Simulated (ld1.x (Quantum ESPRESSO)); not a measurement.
# A PAW potential for Cd, from input to tests, part 2 of 2

Task: generate the file, and judge it by its errors in other configurations, its logarithmic derivatives, its ghosts and its cutoff.

ld1.x (Quantum ESPRESSO) 7.5; LDA (PW92), scalar-relativistic. Step numbers count through all parts.

### 3 Configuration tests

The input, Cd.test.in:

```
 &input
   title='Cd', zed=48., rel=1, dft='PW', iswitch=2,
   config='[Kr] 4d10 5s2 5p0'
 /
 &test
   file_pseudo='Cd.UPF', nconf=10,
   configts(1)='4s2 4p6 4d10 5s2 5p0',
   configts(2)='4s2 4p6 4d10 5s1 5p0',
   configts(3)='4s2 4p6 4d10 5s0 5p0',
   configts(4)='4s2 4p6 4d9 5s0 5p0',
   configts(5)='4s2 4p6 4d9 5s2 5p1',
   configts(6)='4s2 4p6 4d9 5s2 5p0',
   configts(7)='4s1 4p6 4d10 5s2 5p0',
   configts(8)='4s2 4p6 4d10 5s0 5p2',
   configts(9)='4s2 4p6 4d10 5s1 5p0', lsdts(9)=1,
   configts(10)='4s2 4p6 4d9 5s0 5p0', lsdts(10)=1
 /
```

Command:

```console
$ ld1.x < Cd.test.in > Cd.test.out
```

Cd.test.out, the pseudopotential blocks:

```text
     ---------------------- Testing the pseudopotential ----------------------

     Cd
     scalar relativistic calculation

     atomic number is 48.00   valence charge is 20.00
     dft =SLA  PW   NOGX NOGC   lsd =0 sic =0 latt =0  beta=0.20 tr2=1.0E-14
     mesh =1239 r(mesh) =  99.86297 xmin = -7.00 dx = 0.01250

     n l     nl             e AE (Ry)        e PS (Ry)    De AE-PS (Ry)
     1 0     4S   1( 2.00)       -7.77944       -7.77937       -0.00007
     2 1     4P   1( 6.00)       -4.92359       -4.92354       -0.00006
     3 2     4D   1(10.00)       -0.87453       -0.87450       -0.00003
     2 0     5S   1( 2.00)       -0.43769       -0.43767       -0.00002
     3 1     5P   1( 0.00)       -0.09743       -0.09743       -0.00000

     eps = 2.8E-15  iter =  6

     Etot =  -11179.222207 Ry,   -5589.611104 Ha, -152101.066704 eV
     Etotps =  -595.936527 Ry,    -297.968264 Ha,   -8108.129512 eV

     Ekin =     447.979557 Ry,     223.989778 Ha,    6095.072377 eV
     Encl =   -1036.749531 Ry,    -518.374765 Ha,  -14105.695960 eV
     Ehrt =     291.240667 Ry,     145.620333 Ha,    3962.531140 eV
     Ecxc =    -298.407221 Ry,    -149.203610 Ha,   -4060.037069 eV
     (Ecc =      -0.656424 Ry,      -0.328212 Ha,      -8.931103 eV)

     ---------------------- End of pseudopotential test ----------------------

     ---------------------- Testing the pseudopotential ----------------------

     Cd
     [...]
     n l     nl             e AE (Ry)        e PS (Ry)    De AE-PS (Ry)
     1 0     4S   1( 2.00)       -8.43466       -8.43379       -0.00087
     2 1     4P   1( 6.00)       -5.57972       -5.57935       -0.00038
     3 2     4D   1(10.00)       -1.52490       -1.52489       -0.00002
     2 0     5S   1( 1.00)       -0.98867       -0.98858       -0.00009
     3 1     5P   1( 0.00)       -0.55934       -0.55949        0.00016

     eps = 6.1E-16  iter =  9

     Etot =  -11178.515017 Ry,   -5589.257509 Ha, -152091.444897 eV
     Etotps =  -595.229255 Ry,    -297.614627 Ha,   -8098.506577 eV
     dEtot_ae =       0.707190 Ry
     dEtot_ps =       0.707273 Ry,   Delta E=      -0.000083 Ry

     [...]
     ---------------------- End of pseudopotential test ----------------------

     ---------------------- Testing the pseudopotential ----------------------

     Cd
     [...]
     n l     nl             e AE (Ry)        e PS (Ry)    De AE-PS (Ry)
     1 0     4S   1( 2.00)       -9.17699       -9.17511       -0.00188
     2 1     4P   1( 6.00)       -6.32260       -6.32184       -0.00077
     3 2     4D   1(10.00)       -2.25716       -2.25716        0.00001
     2 0     5S   1( 0.00)       -1.59135       -1.59114       -0.00021
     3 1     5P   1( 0.00)       -1.08191       -1.08285        0.00094

     eps = 1.0E-14  iter = 13

     Etot =  -11177.227755 Ry,   -5588.613878 Ha, -152073.930805 eV
     Etotps =  -593.941906 Ry,    -296.970953 Ha,   -8080.991310 eV
     dEtot_ae =       1.994452 Ry
     dEtot_ps =       1.994621 Ry,   Delta E=      -0.000169 Ry

     [...]
     ---------------------- End of pseudopotential test ----------------------

     ---------------------- Testing the pseudopotential ----------------------

     Cd
     [...]
     n l     nl             e AE (Ry)        e PS (Ry)    De AE-PS (Ry)
     1 0     4S   1( 2.00)      -10.39467      -10.39339       -0.00128
     2 1     4P   1( 6.00)       -7.52294       -7.52254       -0.00040
     3 2     4D   1( 9.00)       -3.38539       -3.38545        0.00006
     2 0     5S   1( 0.00)       -2.39472       -2.39467       -0.00005
     3 1     5P   1( 0.00)       -1.78761       -1.79356        0.00595  !

     eps = 4.8E-15  iter =  9

     Etot =  -11174.415625 Ry,   -5587.207812 Ha, -152035.669818 eV
     Etotps =  -591.129411 Ry,    -295.564705 Ha,   -8042.725361 eV
     dEtot_ae =       4.806582 Ry
     dEtot_ps =       4.807116 Ry,   Delta E=      -0.000534 Ry

     [...]
     ---------------------- End of pseudopotential test ----------------------

     ---------------------- Testing the pseudopotential ----------------------

     Cd
     [...]
     n l     nl             e AE (Ry)        e PS (Ry)    De AE-PS (Ry)
     1 0     4S   1( 2.00)       -8.25481       -8.25303       -0.00178
     2 1     4P   1( 6.00)       -5.38473       -5.38333       -0.00141
     3 2     4D   1( 9.00)       -1.27583       -1.27479       -0.00103
     2 0     5S   1( 2.00)       -0.60699       -0.60647       -0.00053
     3 1     5P   1( 1.00)       -0.19840       -0.19846        0.00006

     eps = 1.7E-15  iter = 18

     Etot =  -11178.295875 Ry,   -5589.147938 Ha, -152088.463318 eV
     Etotps =  -595.010458 Ry,    -297.505229 Ha,   -8095.529700 eV
     dEtot_ae =       0.926332 Ry
     dEtot_ps =       0.926069 Ry,   Delta E=       0.000263 Ry

     [...]
     ---------------------- End of pseudopotential test ----------------------

     ---------------------- Testing the pseudopotential ----------------------

     Cd
     [...]
     n l     nl             e AE (Ry)        e PS (Ry)    De AE-PS (Ry)
     1 0     4S   1( 2.00)       -8.80025       -8.80098        0.00073
     2 1     4P   1( 6.00)       -5.93037       -5.93057        0.00020
     3 2     4D   1( 9.00)       -1.81938       -1.81923       -0.00015
     2 0     5S   1( 2.00)       -1.09880       -1.09880       -0.00000
     3 1     5P   1( 0.00)       -0.63185       -0.63233        0.00048

     eps = 7.5E-15  iter = 18

     Etot =  -11177.888230 Ry,   -5588.944115 Ha, -152082.917018 eV
     Etotps =  -594.602490 Ry,    -297.301245 Ha,   -8089.979004 eV
     dEtot_ae =       1.333977 Ry
     dEtot_ps =       1.334038 Ry,   Delta E=      -0.000060 Ry

     [...]
     ---------------------- End of pseudopotential test ----------------------

     ---------------------- Testing the pseudopotential ----------------------

     Cd
     [...]
     n l     nl             e AE (Ry)        e PS (Ry)    De AE-PS (Ry)
     1 0     4S   1( 1.00)       -8.93353       -8.92747       -0.00605  !
     2 1     4P   1( 6.00)       -6.04843       -6.04637       -0.00206
     3 2     4D   1(10.00)       -1.89975       -1.89985        0.00009
     2 0     5S   1( 2.00)       -1.10731       -1.10661       -0.00069
     3 1     5P   1( 0.00)       -0.63518       -0.63921        0.00402

     eps = 3.9E-15  iter = 17

     Etot =  -11170.883642 Ry,   -5585.441821 Ha, -151987.614744 eV
     Etotps =  -587.597797 Ry,    -293.798899 Ha,   -7994.675310 eV
     dEtot_ae =       8.338565 Ry
     dEtot_ps =       8.338730 Ry,   Delta E=      -0.000165 Ry

     [...]
     ---------------------- End of pseudopotential test ----------------------

     ---------------------- Testing the pseudopotential ----------------------

     Cd
     [...]
     n l     nl             e AE (Ry)        e PS (Ry)    De AE-PS (Ry)
     1 0     4S   1( 2.00)       -8.04329       -8.03855       -0.00474
     2 1     4P   1( 6.00)       -5.18797       -5.18528       -0.00268
     3 2     4D   1(10.00)       -1.13022       -1.12910       -0.00111
     2 0     5S   1( 0.00)       -0.60429       -0.60341       -0.00088
     3 1     5P   1( 2.00)       -0.21632       -0.21628       -0.00004

     eps = 1.4E-16  iter = 18

     Etot =  -11178.493681 Ry,   -5589.246840 Ha, -152091.154595 eV
     Etotps =  -595.208533 Ry,    -297.604267 Ha,   -8098.224648 eV
     dEtot_ae =       0.728527 Ry
     dEtot_ps =       0.727994 Ry,   Delta E=       0.000533 Ry

     [...]
     ---------------------- End of pseudopotential test ----------------------

     ---------------------- Testing the pseudopotential ----------------------

     Cd
     [...]
     n l     nl             e AE (Ry)        e PS (Ry)    De AE-PS (Ry)
     1 0     4S   1( 1.00)       -8.43358       -8.43287       -0.00072
     2 1     4P   1( 3.00)       -5.57950       -5.57916       -0.00034
     3 2     4D   1( 5.00)       -1.53062       -1.53055       -0.00007
     2 0     5S   1( 1.00)       -1.01441       -1.01435       -0.00006
     3 1     5P   1( 0.00)       -0.58205       -0.58218        0.00012
     1 0     4S   2( 1.00)       -8.43082       -8.42971       -0.00111
     2 1     4P   2( 3.00)       -5.57513       -5.57466       -0.00047
     3 2     4D   2( 5.00)       -1.51420       -1.51420        0.00000
     2 0     5S   2( 0.00)       -0.95378       -0.95363       -0.00015
     3 1     5P   2( 0.00)       -0.52721       -0.52739        0.00018

     eps = 3.8E-15  iter = 15

     Etot =  -11178.529981 Ry,   -5589.264991 Ha, -152091.648489 eV
     Etotps =  -595.244241 Ry,    -297.622120 Ha,   -8098.710476 eV
     dEtot_ae =       0.692226 Ry
     dEtot_ps =       0.692286 Ry,   Delta E=      -0.000060 Ry

     [...]
     ---------------------- End of pseudopotential test ----------------------

     ---------------------- Testing the pseudopotential ----------------------

     Cd
     [...]
     n l     nl             e AE (Ry)        e PS (Ry)    De AE-PS (Ry)
     1 0     4S   1( 1.00)      -10.42186      -10.42037       -0.00150
     2 1     4P   1( 3.00)       -7.55041       -7.54992       -0.00049
     3 2     4D   1( 5.00)       -3.41122       -3.41127        0.00005
     2 0     5S   1( 0.00)       -2.40618       -2.40605       -0.00012
     3 1     5P   1( 0.00)       -1.79575       -1.80194        0.00619  !
     1 0     4S   2( 1.00)      -10.36524      -10.36418       -0.00105
     2 1     4P   2( 3.00)       -7.49326       -7.49294       -0.00031
     3 2     4D   2( 4.00)       -3.35756       -3.35762        0.00007
     2 0     5S   2( 0.00)       -2.38234       -2.38237        0.00003
     3 1     5P   2( 0.00)       -1.77880       -1.78448        0.00568  !

     eps = 2.1E-15  iter = 11

     Etot =  -11174.429032 Ry,   -5587.214516 Ha, -152035.852241 eV
     Etotps =  -591.142817 Ry,    -295.571408 Ha,   -8042.907757 eV
     dEtot_ae =       4.793175 Ry
     dEtot_ps =       4.793711 Ry,   Delta E=      -0.000536 Ry

     [...]
     ---------------------- End of pseudopotential test ----------------------
```

Energies count from the reference configuration 4s2 4p6 4d10 5s2 5p0; the error is all-electron less pseudo. Spin-polarised rows fill open shells by Hund's rule and count from the unpolarised reference.

```tsv
valence configuration	charge	ΔE all-electron (eV)	error AE − PS (meV)
4s2 4p6 4d10 5s1 5p0	+1	9.622	-1.1
4s2 4p6 4d10 5s0 5p0	+2	27.136	-2.3
4s2 4p6 4d9 5s0 5p0	+3	65.397	-7.3
4s2 4p6 4d9 5s2 5p1	0	12.603	+3.6
4s2 4p6 4d9 5s2 5p0	+1	18.150	-0.8
4s1 4p6 4d10 5s2 5p0	+1	113.452	-2.2
4s2 4p6 4d10 5s0 5p2	0	9.912	+7.3
4s2 4p6 4d10 5s1 5p0 (spin-polarised)	+1	9.418	-0.8
4s2 4p6 4d9 5s0 5p0 (spin-polarised)	+3	65.214	-7.3
```

### 4 Does it scatter like the atom?

Taken from the files of the generation run. The phase is arctan(r·u′/u) with u = r·R, unwrapped, with energies in Ry. A pole is an energy at which the radial function vanishes at the test radius. The pseudo phase is shifted by a multiple of π to meet the all-electron one at the reference energy. Levels narrower than the energy grid can be missing from the poles. Left out: d, where the overlap operator is not positive , so their phases aren't trusted. The last column is the largest difference on the grid between −1 and +1 Ry.

| channel | radius (bohr) | reference (Ry) | poles AE | poles PS | window around the reference with phases within 0.05 rad (Ry) | largest difference near zero (rad) |
| --- | --- | --- | --- | --- | --- | --- |
| s | 1.79 | -0.44 | -7.56 | -7.56 | the whole range | 0.002 |
| p | 1.79 | -0.10 | -4.51 | -4.51 | below 1.6 | 0.006 |

Phases (rad) along the scan:

| E (Ry) | p AE | p PS | s AE | s PS |
| --- | --- | --- | --- | --- |
| -10.00 | 1.369 | 1.363 | 1.344 | 1.344 |
| -9.52 | 1.361 | 1.355 | 1.325 | 1.325 |
| -9.04 | 1.352 | 1.345 | 1.294 | 1.294 |
| -8.56 | 1.341 | 1.334 | 1.220 | 1.220 |
| -8.08 | 1.328 | 1.320 | 0.665 | 0.664 |
| -7.60 | 1.310 | 1.302 | -1.548 | -1.548 |
| -7.12 | 1.286 | 1.278 | -1.687 | -1.687 |
| -6.64 | 1.249 | 1.239 | -1.733 | -1.733 |
| -6.16 | 1.179 | 1.168 | -1.760 | -1.760 |
| -5.68 | 0.984 | 0.967 | -1.782 | -1.782 |
| -5.20 | -0.436 | -0.452 | -1.801 | -1.801 |
| -4.72 | -1.476 | -1.477 | -1.820 | -1.820 |
| -4.24 | -1.638 | -1.640 | -1.840 | -1.840 |
| -3.76 | -1.704 | -1.708 | -1.863 | -1.863 |
| -3.28 | -1.746 | -1.750 | -1.888 | -1.889 |
| -2.80 | -1.778 | -1.782 | -1.919 | -1.919 |
| -2.32 | -1.808 | -1.811 | -1.956 | -1.956 |
| -1.84 | -1.837 | -1.839 | -2.004 | -2.004 |
| -1.36 | -1.868 | -1.870 | -2.066 | -2.066 |
| -0.88 | -1.904 | -1.905 | -2.152 | -2.152 |
| -0.40 | -1.947 | -1.947 | -2.276 | -2.276 |
| 0.08 | -2.001 | -2.001 | -2.466 | -2.466 |
| 0.56 | -2.071 | -2.074 | -2.761 | -2.762 |
| 1.04 | -2.169 | -2.182 | -3.178 | -3.181 |
| 1.52 | -2.313 | -2.358 | -3.619 | -3.624 |
| 2.00 | -2.535 | -2.680 | -3.952 | -3.959 |
| 2.48 | -2.877 | -3.248 | -4.169 | -4.175 |
| 2.96 | -3.322 | -3.870 | -4.309 | -4.316 |
| 3.44 | -3.736 | -4.253 | -4.405 | -4.412 |
| 3.92 | -4.026 | -4.463 | -4.473 | -4.481 |
| 4.40 | -4.212 | -4.592 | -4.525 | -4.533 |
| 4.88 | -4.334 | -4.684 | -4.565 | -4.574 |

### 5 Cutoff and ghost test in a Bessel basis

A separate test, outside the generator: the pseudo-atom's Hamiltonian at the reference potential is diagonalised in spherical Bessel functions j_l(qr) that vanish at 20 bohr, with q² up to the cutoff.

No cutoffs are read. The overlap operator is not positive in d (lowest eigenvalue -0.460), so the test is not defined there. The ghost test is not conclusive.

### 6 Summary of results

This closing draws on all 2 parts.

| quantity | value |
| --- | --- |
| cutoffs | not determined |
| bound ghosts | not determined |
| largest test error (AE − PS), unpolarised tests | -7.3 meV, for 4s2 4p6 4d9 5s0 5p0 |
| largest phase difference near zero energy, channels read | 0.006 rad |
| lowest eigenvalue of the overlap (Bessel basis) | -0.460 (d) |

**Reading.** The overlap operator is not positive definite in d, so a plane-wave run would break down once the basis is large enough. The worst unpolarised test, 4s2 4p6 4d9 5s0 5p0, is off by 7.3 meV on 65.4 eV; by total energies transferability rates as good. No cutoffs are read. Ghosts could not be judged. Near zero energy the phases of the channels with partial waves that could be evaluated agree within 0.006 rad. All of this concerns the isolated atom, not yet a solid.

Run time: the run behind this took 2.6 s of wall time on one thread of Intel Xeon 6975P-C. The machine was shared with other jobs.
